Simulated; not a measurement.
# U-revPBE/3-21G run of OH (SMILES [OH])

What is the electronic atomisation energy of OH at U-revPBE/3-21G? 

Program for the calculation: unnamed code.

### 1 The system as given

OH has 2 atoms, charge 0, and is taken as a doublet. As SMILES, `[OH]`. The shape is that of a PBE0-D4/def2-TZVP optimisation.

Bond lengths: O1–H2 0.973 Å.

### 2 A single-point energy at U-revPBE/3-21G

in.yaml reads:

```yaml
crystal:
  periodic: [false, false, false]
  atoms:
    - {symbol: O, position_ang: [0.415880, -0.133150, 0.214550]}
    - {symbol: H, position_ang: [-0.415880, 0.133150, -0.214550]}
basis:
  gaussian: {orbitals: 3-21G.json}
magnetization: {spin_polarized: true, initial_magnetization: 1}
hamiltonian: {xc: {name: revPBE}}
accuracy: high
```

The basis set 3-21G is read from a file made from the Basis Set Exchange's data (not shown).

Run with:

```sh
$ dft run in.yaml --threads 1 --pin off --max-ram 3480MiB --events-out events.jsonl --progress --plain --runs-dir runs
```

Log:

```text
Warning: RAYON_NUM_THREADS=1 ignored (pool sized by the plan → 1); use --threads N
Functional definition: revPBE
  name "revPBE"
  parameter kappa = 1.245
  parameter beta = 0.06672455060314922
  exchange = pbe_x(kappa = kappa, mu = beta*pi^2/3)
  correlation = pbe_c(beta = beta)
150 factors; integrals over basis functions are off by at most 5.3e-9 eV
mean field evaluation 1: about -2047.4194 eV, gradient 1.6e1 eV
mean field evaluation 2: about -2047.0126 eV, gradient 1.9e1 eV
mean field evaluation 4: about -2048.3091 eV, gradient 3.2e-1 eV
mean field evaluation 8: about -2048.3068 eV, gradient 7.2e-3 eV
mean field evaluation 16: about -2048.3068 eV, gradient 4.2e-9 eV
mean field -2048.30676056 eV, -75.2738850583 hartree, gradient 5.5e-9 eV, S^2 0.750915; 1 other end points of the search recorded, 0 dependent functions left out
reference -2048.30676153 eV, -75.2738850941 hartree; 5, 4 occupied and 6, 7 virtual orbitals, 150 factors
Total energy: -2048.30676153 eV, -75.2738850941 hartree
```

It took 0.54 s on 1 thread of Arm Neoverse V1, shared host.

### 3 The H atom

run.yaml reads:

```yaml
basis:
  gaussian:
    orbitals: 3-21G.json
crystal:
  periodic: [false, false, false]
  atoms:
    - {symbol: H, position_ang: [0.000000, 0.000000, 0.000000]}
magnetization:
  spin_polarized: true
  initial_magnetization: 1
hamiltonian:
  xc: {name: revPBE}
accuracy: high
```

The basis set 3-21G is read from a file made from the Basis Set Exchange's data (not shown).

Run with:

```sh
$ dft run run.yaml --threads 1 --pin off --max-ram 3480MiB --events-out events.jsonl --progress --plain --runs-dir runs
```

Log (excerpt; [...] marks lines left out):

```text
Warning: RAYON_NUM_THREADS=1 ignored (pool sized by the plan → 1); use --threads N
[... 6 set-up lines as earlier in the session ...]
3 factors; integrals over basis functions are off by at most 1.3e-8 eV
mean field evaluation 1: about -13.5784 eV, gradient 2.1e-2 eV
mean field evaluation 2: about -13.5774 eV, gradient 4.2e-2 eV
mean field evaluation 4: about -13.5774 eV, gradient 4.3e-8 eV
mean field evaluation 8: about -13.5774 eV, gradient 7.4e-12 eV
mean field -13.57742983 eV, -0.4989613431 hartree, gradient 2.4e-9 eV, S^2 0.750000; 0 other end points of the search recorded, 0 dependent functions left out
reference -13.57743101 eV, -0.4989613865 hartree; 1, 0 occupied and 1, 2 virtual orbitals, 3 factors
Total energy: -13.57743101 eV, -0.4989613865 hartree
```

Run time: 0.1 s. Hardware: 1 thread of Arm Neoverse V1, shared host.

### 4 The O atom at the same level

molecule.yaml reads:

```yaml
crystal:
  periodic: [false, false, false]
  atoms:
    - {symbol: O, position_ang: [0.000000, 0.000000, 0.000000]}
basis:
  gaussian: {orbitals: 3-21G.json}
magnetization: {spin_polarized: true, initial_magnetization: 2}
hamiltonian: {xc: {name: revPBE}}
accuracy: high
```

The basis set 3-21G is read from a file made from the Basis Set Exchange's data (not shown).

Run the same way, it converges to -74.63131 Eh (log not shown).

### 5 What came out

At U-revPBE/3-21G:

| quantity | value |
| --- | --- |
| molecule: total energy | -75.27389 Eh |
| molecule: ⟨S²⟩ | 0.751 |
| H atom: total energy | -0.49896 Eh |
| H atom: ⟨S²⟩ | 0.750 |
| O atom: total energy | -74.63131 Eh |
| O atom: ⟨S²⟩ | 2.000 |
| electronic atomisation energy | 3.908 eV |

In words: Taking the molecule apart into free atoms costs 3.91 eV (377 kJ/mol), before zero-point energy and without spin-orbit coupling. The basis has no polarisation functions, which makes bonds too weak.
